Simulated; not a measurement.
A first try at the interaction energy of a dimer with the counterpoise correction of BrCl, using the program through its Python package.

Script `brcl_dimer.py`:
```python
"""Binding of a BrCl dimer at a trial geometry."""

import logging
import sys

import dft as az
import numpy as np

logging.basicConfig(stream=sys.stdout, format="%(name)s: %(message)s")
logger = logging.getLogger("brcl")
logger.setLevel(logging.INFO)

FIRST = [
    ("Br", (0.0, 0.0, -1.0425)),
    ("Cl", (0.0, 0.0, 1.0425)),
]
SECOND = [
    ("Br", (3.0201, 1.9228, 0.5341)),
    ("Cl", (5.0821, 2.1577, 0.7342)),
]

def energy(atoms, ghosts=()):
    molecule = az.Crystal.molecule()
    for symbol, xyz in atoms:
        molecule = molecule.atom(symbol, xyz)
    calc = (
        molecule.calculation()
        .basis(gaussian="def2-SVP")  # atom-centred Gaussian functions
        .correlation("MP2")  # correlation on top of the mean field
        .hubbard("Br", "p", u_eff=4.0)  # penalises fractional filling of this shell
    )
    deck = calc.input()
    if ghosts:
        deck = deck.set(az.key.basis.gaussian.ghost_atoms, [{"symbol": s, "position_ang": list(xyz)} for s, xyz in ghosts])
    return az.Session.from_dict(deck).plan().execute().report["free_energy_ev"]

# monomers in their own basis and in the basis of the dimer
direction = np.array([0.8845, 0.4455, 0.1385])
logger.info("shift (A)   counterpoise-corrected interaction (kcal/mol)")
for shift in (-0.3, 0.0, 0.4, 1.0, 2.0):
    moved = [(s, tuple(np.round(np.array(xyz) + shift * direction, 4))) for s, xyz in SECOND]
    gain = energy(FIRST + moved) - energy(FIRST, moved) - energy(moved, FIRST)
    logger.info(f"{shift:8.2f} {23.060548 * gain:14.3f}")
```

```console
$ python brcl_dimer.py
brcl: shift (A)   counterpoise-corrected interaction (kcal/mol)
Traceback (most recent call last):
  File "brcl_dimer.py", line 42, in <module>
    gain = energy(FIRST + moved) - energy(FIRST, moved) - energy(moved, FIRST)
           ~~~~~~^^^^^^^^^^^^^^^
  File "brcl_dimer.py", line 35, in energy
    return az.Session.from_dict(deck).plan().execute().report["free_energy_ev"]
           ~~~~~~~~~~~~~~~~~~~~^^^^^^
dft.RefusalError: invalid value for `basis.gaussian`: such a run doesn't read hamiltonian.hubbard; remove what it names
$ echo $?
1
```

Find the fault and give the corrected script.

The fault: a Hubbard U isn't read in a Gaussian basis. The change:

```diff
--- before
+++ after
@@ -29,3 +29,2 @@
         .correlation("MP2")  # correlation on top of the mean field
-        .hubbard("Br", "p", u_eff=4.0)  # penalises fractional filling of this shell
     )
```

After the fix:

```console
$ python brcl_dimer.py
brcl: shift (A)   counterpoise-corrected interaction (kcal/mol)
brcl:    -0.30          1.139
brcl:     0.00         -0.155
brcl:     0.40         -0.452
brcl:     1.00         -0.328
brcl:     2.00         -0.138
```

Reading the output:
- The dimer is a generated trial pose of unrelaxed monomers, not a minimum, so the figure is no binding energy, and the basis set is small.
- It ran for 26 s on 1 thread of Arm Neoverse V1 (shared host), peak memory 0.39 GiB.

(Lines on the test bed's own set-up are left out of the output.)
